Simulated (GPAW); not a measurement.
## BIr in GPAW: convergence with convergence criteria

Input of the first run (convergence criteria density=0.001 energy=0.01 eigenstates=0.0001); the others differ in this setting and in those tied to it:

Contents of run.py:

```python
from ase.dft.bandgap import bandgap
from ase.io import read, write
from ase.units import GPa
from gpaw import GPAW, PW

atoms = read('POSCAR')

calc = GPAW(mode=PW(800),
            xc='PBE',
            kpts={'size': (10, 10, 10), 'gamma': True},
            occupations={'name': 'fermi-dirac', 'width': 0.05},
            nbands=19,
            convergence={'density': 0.001, 'energy': 0.01, 'eigenstates': 0.0001},
            maxiter=100,
            txt='gpaw.txt')
atoms.calc = calc
energy = atoms.get_potential_energy()
forces = atoms.get_forces()
stress = atoms.get_stress()
calc.write('gs.gpw')
write('result.traj', atoms)
print(f'Energy: {energy:.6f} eV')
print('Forces (eV/A):')
print(forces.round(4))
print('Stress (GPa):', (stress / GPa).round(3))
print('Fermi level:', round(calc.get_fermi_level(), 4), 'eV')
print(f'Gap: {bandgap(calc)[0]:.4f} eV, direct: {bandgap(calc, direct=True)[0]:.4f} eV')
```

File POSCAR:

```
BIr
1.0
    2.7359300000      0.0000000000      0.0000000000
    0.0000000000      2.7359300000      0.0000000000
    0.0000000000      0.0000000000      2.7359300000
B Ir
1 1
Direct
    0.5000000000      0.5000000000      0.5000000000
    0.0000000000      0.0000000000      0.0000000000
```

Potentials or basis: GPAW PAW data sets (gpaw-data 1.2.1), pw.

Run with:

```console
$ OMP_NUM_THREADS=1 python run.py
```

The cell was built by a generator and needn't be a form met in nature.

Hardware: 1 thread of Arm Neoverse V1, with other jobs on the host.

```tsv
convergence criteria	energy less the tightest run, at zero smearing (meV/atom)	pressure (GPa)	SCF cycles	CPU time (s)	peak memory (GiB)
density=0.001 energy=0.01 eigenstates=0.0001	0.00	-0.53	7	17	0.16
default	0.00	-0.44	9	22	0.16
density=1e-05 energy=1e-05	0.00	-0.44	10	23	0.16
density=1e-05 forces=0.0001	0.00	-0.44	11	24	0.16
density=1e-06 energy=1e-06 eigenstates=1e-10	0.00	-0.44	11	25	0.16
```

Against the tightest run, the energy stays within 1 meV/atom from density=0.001 energy=0.01 eigenstates=0.0001 on; the pressure stays within 0.1 GPa from density=0.001 energy=0.01 eigenstates=0.0001 on. The tightest run that finished is the yardstick and may itself not be fully converged.

The run has no spin-orbit coupling, so splittings on Ir are missing.
